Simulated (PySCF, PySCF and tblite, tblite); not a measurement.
# C₆H₁₀F₄: conformers and averaged spectra

Aim: find the conformers of C₆H₁₀F₄ (`FCCCCCC(F)(F)F`), weigh them, and average their properties.

Programs: PySCF 2.14.0 with density-fitted response routines of our own, and tblite 0.8.0. All values are computed, except where a source is named. Atoms count from 0 throughout.

## Step 1: The molecule as given

20 atoms, charge 0, multiplicity 1; geometry from: MMFF94s geometry.

Bonds of the start (Å): C1–C2 1.50, C1–H10 1.10, C1–H11 1.09, C2–C3 1.53, C2–H12 1.10, C2–H13 1.10, C3–C4 1.53, C3–H14 1.10, C3–H15 1.08, C4–C5 1.53, C4–H16 1.10, C4–H17 1.09, C5–C6 1.51, C5–H18 1.10, C5–H19 1.09, C6–F7 1.36, C6–F8 1.35, C6–F9 1.34, F0–C1 1.36.

## Step 2: GFN2-xTB relaxation, conformer 1

What the job is given:

```
{"job": {"xc": "GFN2-xTB", "basis": "xTB", "kind": "relax"}, "charge": 0, "multiplicity": 1}
F      3.300800    -0.853100    -1.138500
C      3.186300    -0.089500    -0.022300
C      1.862600     0.622300    -0.011600
C      0.683600    -0.353200    -0.000500
C     -0.661300     0.367200     0.014700
C     -1.832900    -0.618300     0.016400
C     -3.163800     0.095100     0.023700
F     -3.291200     0.879100     1.124000
F     -4.171900    -0.805900     0.039500
F     -3.320200     0.869300    -1.060200
H      3.292500    -0.756000     0.851700
H      4.014600     0.618200    -0.012000
H      1.792600     1.293200     0.863500
H      1.787200     1.244600    -0.919300
H      0.754000    -0.986800     0.901600
H      0.740200    -1.021000    -0.852700
H     -0.728200     1.013300    -0.876600
H     -0.723100     1.018400     0.884800
H     -1.759700    -1.259800     0.908400
H     -1.767400    -1.266500    -0.855200
```

The run is started by

```console
> OMP_NUM_THREADS=1 python ens_run.py task.json out
```

The driver reads the study from task.json and runs its stages one after another.

What it wrote:

```text
step      E/eV     max force
  0   -1004.14977    1.030
  1   -1004.19530    0.377
  2   -1004.20695    0.209
  3   -1004.21161    0.111
  4   -1004.21240    0.064
  5   -1004.21306    0.062
  6   -1004.21349    0.074
  7   -1004.21390    0.060
  8   -1004.21420    0.038
  9   -1004.21420    0.038
 10   -1004.21433    0.030
 11   -1004.21455    0.022
 12   -1004.21461    0.021
 13   -1004.21479    0.027
 14   -1004.21488    0.025
 15   -1004.21497    0.027
 16   -1004.21505    0.020
 17   -1004.21511    0.014
 18   -1004.21514    0.010
 19   -1004.21516    0.009
 20   -1004.21517    0.008
 21   -1004.21519    0.008
 22   -1004.21520    0.009
 23   -1004.21521    0.009
 24   -1004.21522    0.009
 25   -1004.21524    0.008
 26   -1004.21525    0.010
 27   -1004.21527    0.009
 28   -1004.21529    0.011
 29   -1004.21531    0.011
 30   -1004.21533    0.009
 31   -1004.21535    0.012
 32   -1004.21537    0.013
 33   -1004.21539    0.012
 34   -1004.21542    0.011
 35   -1004.21545    0.011
 36   -1004.21547    0.011
 37   -1004.21548    0.008
 38   -1004.21549    0.007
 39   -1004.21550    0.005
 40   -1004.21550    0.005
 41   -1004.21550    0.005
 42   -1004.21551    0.005
 43   -1004.21551    0.005
 44   -1004.21551    0.004
 45   -1004.21552    0.004
 46   -1004.21552    0.004
 47   -1004.21552    0.004
```

Wall time 0.34 s (1 thread of Arm Neoverse V1, shared host).

Relaxing gained 0.066 eV and moved the atoms by 0.03 Å on average (rms).

**GFN2-xTB relaxation, conformer 2**

What the job is given:

```
{"job": {"xc": "GFN2-xTB", "basis": "xTB", "kind": "relax"}, "charge": 0, "multiplicity": 1}
F     -3.236000     1.079000    -0.542600
C     -3.028200    -0.149300    -0.029600
C     -1.529000    -0.317500     0.265600
C     -0.714500    -0.225300    -1.033200
C      0.780800    -0.480100    -0.798000
C      1.459800     0.622100     0.004800
C      2.958600     0.398500     0.111800
F      3.542200     1.381500     0.846600
F      3.549900     0.381200    -1.098500
F      3.227300    -0.780400     0.727000
H     -3.608600    -0.239200     0.900400
H     -3.388600    -0.901000    -0.733800
H     -1.233500     0.481200     0.959900
H     -1.360000    -1.276500     0.754700
H     -0.862600     0.753200    -1.498600
H     -1.086000    -0.984600    -1.719800
H      1.264300    -0.544500    -1.785600
H      0.925800    -1.453900    -0.314600
H      1.044300     0.667800     1.023700
H      1.288700     1.598300    -0.455000
```

What it wrote:

```text
step      E/eV     max force
  0   -1004.13527    1.231
  1   -1004.17881    0.359
  2   -1004.19076    0.211
  3   -1004.19571    0.152
  4   -1004.19721    0.087
  5   -1004.19820    0.084
  6   -1004.19886    0.084
  7   -1004.19928    0.052
  8   -1004.19948    0.030
  9   -1004.19948    0.030
 10   -1004.19956    0.027
 11   -1004.19973    0.018
 12   -1004.19977    0.017
 13   -1004.19987    0.014
 14   -1004.19990    0.015
 15   -1004.19994    0.012
 16   -1004.19997    0.010
 17   -1004.19999    0.009
 18   -1004.20001    0.009
 19   -1004.20002    0.009
 20   -1004.20004    0.011
 21   -1004.20007    0.012
 22   -1004.20010    0.013
 23   -1004.20014    0.015
 24   -1004.20019    0.014
 25   -1004.20024    0.014
 26   -1004.20028    0.016
 27   -1004.20032    0.011
 28   -1004.20035    0.010
 29   -1004.20036    0.009
 30   -1004.20038    0.009
 31   -1004.20040    0.010
 32   -1004.20042    0.009
 33   -1004.20043    0.007
 34   -1004.20045    0.007
 35   -1004.20045    0.007
 36   -1004.20046    0.005
 37   -1004.20047    0.006
 38   -1004.20047    0.005
 39   -1004.20048    0.006
 40   -1004.20049    0.009
 41   -1004.20050    0.009
 42   -1004.20052    0.008
 43   -1004.20053    0.007
 44   -1004.20053    0.006
 45   -1004.20054    0.005
 46   -1004.20055    0.006
 47   -1004.20055    0.004
```

Wall time 0.3 s (1 thread of Arm Neoverse V1, shared host).

Relaxing gained 0.065 eV and moved the atoms by 0.03 Å on average (rms).

## Step 3: GFN2-xTB relaxation, conformer 3

What the job is given:

```
{"job": {"xc": "GFN2-xTB", "basis": "xTB", "kind": "relax"}, "charge": 0, "multiplicity": 1}
F     -3.520900    -0.953400    -0.034800
C     -3.026000     0.273000     0.276800
C     -1.561900     0.104200     0.717900
C     -0.707100    -0.421600    -0.437100
C      0.737700    -0.723800    -0.006400
C      1.523700     0.530600     0.362400
C      2.980000     0.215900     0.658200
F      3.655900     1.341500     1.003000
F      3.600400    -0.329200    -0.409800
F      3.087100    -0.655900     1.694100
H     -3.119700     0.917900    -0.588900
H     -3.627600     0.675700     1.103300
H     -1.199100     1.078700     1.065400
H     -1.519900    -0.589200     1.557000
H     -0.715900     0.291100    -1.261200
H     -1.149500    -1.359200    -0.793400
H      1.240200    -1.217700    -0.849900
H      0.742800    -1.437300     0.822400
H      1.087500     1.007500     1.254600
H      1.487300     1.261800    -0.445800
```

What it wrote:

```text
step      E/eV     max force
  0   -1004.13747    1.028
  1   -1004.17521    0.367
  2   -1004.18701    0.220
  3   -1004.19125    0.114
  4   -1004.19244    0.077
  5   -1004.19321    0.071
  6   -1004.19380    0.066
  7   -1004.19419    0.043
  8   -1004.19441    0.031
  9   -1004.19441    0.031
 10   -1004.19449    0.027
 11   -1004.19465    0.015
 12   -1004.19468    0.015
 13   -1004.19479    0.015
 14   -1004.19484    0.015
 15   -1004.19489    0.013
 16   -1004.19492    0.012
 17   -1004.19495    0.009
 18   -1004.19496    0.008
 19   -1004.19497    0.009
 20   -1004.19499    0.011
 21   -1004.19502    0.012
 22   -1004.19505    0.013
 23   -1004.19508    0.014
 24   -1004.19513    0.016
 25   -1004.19518    0.016
 26   -1004.19524    0.016
 27   -1004.19529    0.015
 28   -1004.19533    0.013
 29   -1004.19537    0.010
 30   -1004.19539    0.010
 31   -1004.19541    0.010
 32   -1004.19542    0.008
 33   -1004.19543    0.007
 34   -1004.19544    0.006
 35   -1004.19545    0.007
 36   -1004.19546    0.007
 37   -1004.19547    0.005
 38   -1004.19547    0.005
 39   -1004.19548    0.005
 40   -1004.19548    0.005
 41   -1004.19549    0.005
 42   -1004.19549    0.005
 43   -1004.19550    0.005
 44   -1004.19550    0.005
 45   -1004.19551    0.005
 46   -1004.19551    0.005
 47   -1004.19552    0.005
 48   -1004.19552    0.005
 49   -1004.19553    0.006
 50   -1004.19554    0.007
 51   -1004.19554    0.005
 52   -1004.19555    0.005
 53   -1004.19556    0.005
 54   -1004.19556    0.005
 55   -1004.19556    0.004
 56   -1004.19557    0.005
 57   -1004.19557    0.004
```

It took 0.36 s on 1 thread of Arm Neoverse V1, shared host.

The energy fell by 0.058 eV, and the atoms moved 0.03 Å (root mean square).

GFN2-xTB relaxation, conformer 4:

What the job is given:

```
{"job": {"xc": "GFN2-xTB", "basis": "xTB", "kind": "relax"}, "charge": 0, "multiplicity": 1}
F     -2.757900    -0.556700     1.534500
C     -2.616900     0.502600     0.679000
C     -2.004900    -0.000600    -0.614500
C     -0.674700    -0.710700    -0.456300
C      0.448700     0.193900     0.053400
C      1.778600    -0.551700     0.103900
C      2.908600     0.345800     0.580100
F      3.087100     1.400400    -0.239100
F      4.077500    -0.343700     0.628600
F      2.660800     0.819900     1.826600
H     -3.601800     0.936500     0.516600
H     -1.985900     1.241300     1.180900
H     -2.723700    -0.702100    -1.063000
H     -1.898200     0.842000    -1.315500
H     -0.392400    -1.134000    -1.416600
H     -0.796700    -1.561700     0.253800
H      0.210900     0.584700     1.046100
H      0.539700     1.053500    -0.624000
H      2.034400    -0.939900    -0.879800
H      1.701800    -1.408800     0.787400
```

What it wrote:

```text
step      E/eV     max force
  0   -1004.13050    1.033
  1   -1004.16843    0.373
  2   -1004.17787    0.207
  3   -1004.18241    0.104
  4   -1004.18347    0.086
  5   -1004.18459    0.071
  6   -1004.18530    0.078
  7   -1004.18594    0.060
  8   -1004.18635    0.043
  9   -1004.18663    0.030
 10   -1004.18663    0.030
 11   -1004.18673    0.026
 12   -1004.18688    0.021
 13   -1004.18694    0.021
 14   -1004.18703    0.017
 15   -1004.18709    0.019
 16   -1004.18715    0.019
 17   -1004.18721    0.019
 18   -1004.18729    0.019
 19   -1004.18739    0.029
 20   -1004.18751    0.040
 21   -1004.18763    0.038
 22   -1004.18776    0.026
 23   -1004.18788    0.028
 24   -1004.18801    0.028
 25   -1004.18814    0.032
 26   -1004.18829    0.032
 27   -1004.18847    0.032
 28   -1004.18866    0.036
 29   -1004.18883    0.026
 30   -1004.18893    0.024
 31   -1004.18898    0.014
 32   -1004.18902    0.014
 33   -1004.18906    0.018
 34   -1004.18910    0.021
 35   -1004.18915    0.023
 36   -1004.18921    0.023
 37   -1004.18928    0.018
 38   -1004.18935    0.018
 39   -1004.18943    0.019
 40   -1004.18952    0.020
 41   -1004.18961    0.020
 42   -1004.18969    0.018
 43   -1004.18975    0.017
 44   -1004.18980    0.013
 45   -1004.18985    0.014
 46   -1004.18989    0.014
 47   -1004.18994    0.014
 48   -1004.18999    0.019
 49   -1004.19007    0.021
 50   -1004.19015    0.021
 51   -1004.19023    0.023
 52   -1004.19029    0.020
 53   -1004.19034    0.014
 54   -1004.19038    0.013
 55   -1004.19042    0.012
 56   -1004.19045    0.010
 57   -1004.19048    0.010
 58   -1004.19050    0.012
 59   -1004.19053    0.013
 60   -1004.19055    0.013
 61   -1004.19058    0.011
 62   -1004.19061    0.012
 63   -1004.19063    0.012
 64   -1004.19065    0.011
 65   -1004.19067    0.011
 66   -1004.19069    0.010
 67   -1004.19070    0.011
 68   -1004.19072    0.007
 69   -1004.19073    0.006
 70   -1004.19074    0.009
 71   -1004.19075    0.010
 72   -1004.19076    0.010
 73   -1004.19077    0.011
 74   -1004.19079    0.011
 75   -1004.19080    0.012
 76   -1004.19083    0.016
 77   -1004.19086    0.015
 78   -1004.19089    0.013
 79   -1004.19092    0.011
 80   -1004.19096    0.015
 81   -1004.19100    0.019
 82   -1004.19105    0.013
 83   -1004.19108    0.012
 84   -1004.19111    0.011
 85   -1004.19113    0.014
 86   -1004.19116    0.014
 87   -1004.19118    0.010
 88   -1004.19120    0.009
 89   -1004.19121    0.009
 90   -1004.19123    0.009
 91   -1004.19124    0.008
 92   -1004.19125    0.008
 93   -1004.19126    0.009
 94   -1004.19127    0.007
 95   -1004.19128    0.007
 96   -1004.19130    0.008
 97   -1004.19130    0.007
 98   -1004.19131    0.006
 99   -1004.19132    0.006
100   -1004.19132    0.007
101   -1004.19133    0.008
102   -1004.19134    0.010
103   -1004.19135    0.009
104   -1004.19137    0.010
105   -1004.19138    0.010
106   -1004.19140    0.011
107   -1004.19142    0.012
108   -1004.19144    0.013
109   -1004.19148    0.016
110   -1004.19153    0.018
111   -1004.19157    0.017
112   -1004.19159    0.010
113   -1004.19161    0.008
114   -1004.19162    0.007
115   -1004.19162    0.005
116   -1004.19163    0.004
```

Run time: 0.76 s. Hardware: 1 thread of Arm Neoverse V1, shared host.

Gain 0.061 eV; displacement 0.12 Å root mean square.

## Step 4: GFN2-xTB relaxation, conformer 5

What the job is given:

```
{"job": {"xc": "GFN2-xTB", "basis": "xTB", "kind": "relax"}, "charge": 0, "multiplicity": 1}
F      3.203500     0.948200     0.771300
C      2.970800     0.045600    -0.223600
C      1.744300    -0.771700     0.127800
C      0.484000     0.121700     0.163100
C     -0.758700    -0.705700     0.536500
C     -2.023900     0.140300     0.724100
C     -2.529700     0.807400    -0.538700
F     -2.731600    -0.095900    -1.510900
F     -1.669100     1.732900    -0.999100
F     -3.712800     1.421700    -0.290100
H      2.862200     0.578500    -1.160800
H      3.852600    -0.607600    -0.273600
H      1.598200    -1.559700    -0.610200
H      1.881000    -1.246300     1.098300
H      0.349300     0.600200    -0.803100
H      0.621300     0.913800     0.922400
H     -0.566000    -1.245700     1.465500
H     -0.938700    -1.466100    -0.244200
H     -1.837300     0.908500     1.496800
H     -2.804600    -0.509300     1.123000
```

What it wrote:

```text
step      E/eV     max force
  0   -1004.11327    0.905
  1   -1004.15923    0.446
  2   -1004.17695    0.191
  3   -1004.18164    0.110
  4   -1004.18311    0.080
  5   -1004.18437    0.069
  6   -1004.18517    0.064
  7   -1004.18577    0.062
  8   -1004.18620    0.060
  9   -1004.18659    0.050
 10   -1004.18695    0.040
 11   -1004.18727    0.043
 12   -1004.18755    0.044
 13   -1004.18783    0.038
 14   -1004.18783    0.038
 15   -1004.18797    0.035
 16   -1004.18824    0.028
 17   -1004.18835    0.032
 18   -1004.18856    0.040
 19   -1004.18873    0.039
 20   -1004.18892    0.032
 21   -1004.18910    0.031
 22   -1004.18932    0.035
 23   -1004.18957    0.046
 24   -1004.18984    0.041
 25   -1004.19011    0.035
 26   -1004.19041    0.043
 27   -1004.19071    0.040
 28   -1004.19096    0.032
 29   -1004.19113    0.026
 30   -1004.19122    0.019
 31   -1004.19128    0.018
 32   -1004.19134    0.016
 33   -1004.19138    0.013
 34   -1004.19141    0.016
 35   -1004.19144    0.014
 36   -1004.19147    0.012
 37   -1004.19149    0.013
 38   -1004.19151    0.014
 39   -1004.19154    0.015
 40   -1004.19157    0.015
 41   -1004.19161    0.016
 42   -1004.19166    0.014
 43   -1004.19170    0.013
 44   -1004.19175    0.016
 45   -1004.19182    0.018
 46   -1004.19191    0.020
 47   -1004.19201    0.020
 48   -1004.19211    0.022
 49   -1004.19221    0.023
 50   -1004.19231    0.021
 51   -1004.19240    0.021
 52   -1004.19247    0.016
 53   -1004.19252    0.015
 54   -1004.19256    0.015
 55   -1004.19260    0.013
 56   -1004.19265    0.015
 57   -1004.19269    0.014
 58   -1004.19271    0.009
 59   -1004.19273    0.010
 60   -1004.19275    0.011
 61   -1004.19277    0.013
 62   -1004.19280    0.015
 63   -1004.19282    0.012
 64   -1004.19284    0.009
 65   -1004.19286    0.011
 66   -1004.19288    0.010
 67   -1004.19289    0.008
 68   -1004.19290    0.007
 69   -1004.19291    0.009
 70   -1004.19292    0.009
 71   -1004.19293    0.009
 72   -1004.19294    0.007
 73   -1004.19295    0.007
 74   -1004.19296    0.008
 75   -1004.19298    0.010
 76   -1004.19299    0.011
 77   -1004.19301    0.009
 78   -1004.19302    0.009
 79   -1004.19304    0.009
 80   -1004.19305    0.009
 81   -1004.19307    0.007
 82   -1004.19307    0.007
 83   -1004.19308    0.008
 84   -1004.19310    0.011
 85   -1004.19311    0.010
 86   -1004.19313    0.006
 87   -1004.19313    0.005
 88   -1004.19314    0.005
 89   -1004.19314    0.004
 90   -1004.19315    0.005
 91   -1004.19315    0.004
```

Run time: 0.6 s. Hardware: 1 thread of Arm Neoverse V1, shared host.

Relaxing gained 0.080 eV and moved the atoms by 0.09 Å on average (rms).

**GFN2-xTB relaxation, conformer 6**

What the job is given:

```
{"job": {"xc": "GFN2-xTB", "basis": "xTB", "kind": "relax"}, "charge": 0, "multiplicity": 1}
F     -4.121000    -1.005700     0.146500
C     -3.188300    -0.026100     0.045000
C     -1.804100    -0.684400     0.131100
C     -0.691900     0.357500     0.021600
C      0.683100    -0.317600     0.112100
C      1.803200     0.715000     0.004400
C      3.175800     0.072400     0.075800
F      4.152300     1.009300    -0.005000
F      3.362400    -0.812000    -0.927900
F      3.341300    -0.591100     1.249300
H     -3.333500     0.491500    -0.895800
H     -3.344000     0.668600     0.880200
H     -1.738600    -1.241500     1.075900
H     -1.719800    -1.419200    -0.681400
H     -0.794000     1.088200     0.845100
H     -0.783800     0.903900    -0.900700
H      0.783700    -1.042400    -0.704900
H      0.771700    -0.874500     1.047600
H      1.712600     1.448400     0.825400
H      1.727900     1.270300    -0.929300
```

What it wrote:

```text
step      E/eV     max force
  0   -1004.13308    0.966
  1   -1004.17476    0.362
  2   -1004.18589    0.216
  3   -1004.19053    0.130
  4   -1004.19203    0.097
  5   -1004.19328    0.092
  6   -1004.19417    0.085
  7   -1004.19476    0.056
  8   -1004.19503    0.039
  9   -1004.19503    0.039
 10   -1004.19512    0.030
 11   -1004.19531    0.021
 12   -1004.19536    0.024
 13   -1004.19551    0.026
 14   -1004.19558    0.020
 15   -1004.19565    0.015
 16   -1004.19571    0.015
 17   -1004.19576    0.013
 18   -1004.19579    0.011
 19   -1004.19581    0.012
 20   -1004.19583    0.010
 21   -1004.19584    0.006
 22   -1004.19585    0.005
 23   -1004.19585    0.006
 24   -1004.19585    0.005
 25   -1004.19586    0.006
 26   -1004.19586    0.006
 27   -1004.19587    0.004
 28   -1004.19587    0.005
 29   -1004.19588    0.004
```

Run time: 0.19 s. Hardware: 1 thread of Arm Neoverse V1, shared host.

Relaxing gained 0.063 eV and moved the atoms by 0.02 Å on average (rms).

## Step 5: GFN2-xTB relaxation, conformer 7

What the job is given:

```
{"job": {"xc": "GFN2-xTB", "basis": "xTB", "kind": "relax"}, "charge": 0, "multiplicity": 1}
F     -3.779800     0.783300    -0.623600
C     -3.029300    -0.112800     0.037900
C     -1.571200     0.350100     0.018200
C     -0.654100    -0.613000     0.729900
C      0.792300    -0.128800     0.842500
C      1.487000    -0.019900    -0.523900
C      2.952200     0.360100    -0.375900
F      3.632800    -0.563400     0.346800
F      3.096000     1.544600     0.248500
F      3.538500     0.450200    -1.578900
H     -3.406200    -0.187100     1.069900
H     -3.146200    -1.091200    -0.440900
H     -1.282800     0.476600    -1.020900
H     -1.514800     1.348100     0.468100
H     -0.679700    -1.587100     0.239200
H     -1.030400    -0.779900     1.769500
H      1.350700    -0.823900     1.474100
H      0.815000     0.839400     1.342600
H      0.998600     0.738900    -1.136600
H      1.426300    -0.973600    -1.046200
```

What it wrote:

```text
step      E/eV     max force
  0   -1004.12280    1.141
  1   -1004.16619    0.305
  2   -1004.17440    0.168
  3   -1004.17934    0.134
  4   -1004.18042    0.090
  5   -1004.18140    0.079
  6   -1004.18202    0.083
  7   -1004.18244    0.056
  8   -1004.18261    0.025
  9   -1004.18261    0.025
 10   -1004.18266    0.019
 11   -1004.18275    0.012
 12   -1004.18277    0.014
 13   -1004.18284    0.013
 14   -1004.18286    0.012
 15   -1004.18290    0.012
 16   -1004.18293    0.012
 17   -1004.18296    0.010
 18   -1004.18298    0.011
 19   -1004.18301    0.012
 20   -1004.18304    0.011
 21   -1004.18306    0.009
 22   -1004.18308    0.008
 23   -1004.18309    0.009
 24   -1004.18310    0.008
 25   -1004.18312    0.008
 26   -1004.18313    0.008
 27   -1004.18314    0.008
 28   -1004.18315    0.007
 29   -1004.18317    0.009
 30   -1004.18319    0.009
 31   -1004.18321    0.011
 32   -1004.18323    0.012
 33   -1004.18326    0.011
 34   -1004.18328    0.012
 35   -1004.18330    0.010
 36   -1004.18332    0.007
 37   -1004.18333    0.006
 38   -1004.18333    0.006
 39   -1004.18334    0.008
 40   -1004.18335    0.008
 41   -1004.18336    0.006
 42   -1004.18336    0.005
 43   -1004.18337    0.005
 44   -1004.18337    0.004
```

Wall time 0.29 s (1 thread of Arm Neoverse V1, shared host).

The energy fell by 0.061 eV, and the atoms moved 0.02 Å (root mean square).

GFN2-xTB relaxation, conformer 8:

What the job is given:

```
{"job": {"xc": "GFN2-xTB", "basis": "xTB", "kind": "relax"}, "charge": 0, "multiplicity": 1}
F     -3.878000     0.531500     0.537100
C     -2.644700     0.585900    -0.014600
C     -1.962400    -0.769000     0.214800
C     -0.594400    -0.875800    -0.448000
C      0.448700     0.050700     0.182700
C      1.828400    -0.185800    -0.435400
C      2.876100     0.743400     0.154700
F      2.568000     2.039200    -0.058500
F      4.089900     0.506200    -0.395500
F      2.988400     0.559200     1.495200
H     -2.748100     0.810400    -1.070400
H     -2.101000     1.390000     0.487900
H     -1.906300    -0.964500     1.297300
H     -2.621800    -1.547200    -0.197300
H     -0.680900    -0.679600    -1.513600
H     -0.255000    -1.919200    -0.320000
H      0.493700    -0.103700     1.262600
H      0.157700     1.090600     0.011400
H      1.791800    -0.029400    -1.511400
H      2.144700    -1.222200    -0.257500
```

What it wrote:

```text
step      E/eV     max force
  0   -1004.12370    0.960
  1   -1004.16148    0.365
  2   -1004.17252    0.181
  3   -1004.17621    0.124
  4   -1004.17763    0.077
  5   -1004.17834    0.076
  6   -1004.17886    0.074
  7   -1004.17922    0.051
  8   -1004.17944    0.032
  9   -1004.17944    0.032
 10   -1004.17952    0.029
 11   -1004.17968    0.018
 12   -1004.17973    0.018
 13   -1004.17989    0.023
 14   -1004.17999    0.029
 15   -1004.18012    0.032
 16   -1004.18025    0.031
 17   -1004.18038    0.025
 18   -1004.18048    0.019
 19   -1004.18056    0.021
 20   -1004.18064    0.025
 21   -1004.18074    0.022
 22   -1004.18084    0.024
 23   -1004.18093    0.020
 24   -1004.18099    0.018
 25   -1004.18105    0.016
 26   -1004.18109    0.013
 27   -1004.18112    0.012
 28   -1004.18115    0.011
 29   -1004.18117    0.012
 30   -1004.18119    0.010
 31   -1004.18122    0.010
 32   -1004.18123    0.007
 33   -1004.18124    0.006
 34   -1004.18125    0.005
 35   -1004.18126    0.005
 36   -1004.18126    0.005
 37   -1004.18126    0.004
 38   -1004.18127    0.004
 39   -1004.18127    0.004
 40   -1004.18127    0.005
 41   -1004.18128    0.004
 42   -1004.18128    0.004
```

Run time: 0.28 s. Hardware: 1 thread of Arm Neoverse V1, shared host.

The energy fell by 0.058 eV, and the atoms moved 0.03 Å (root mean square).

(Continued in part 2 of 4.)
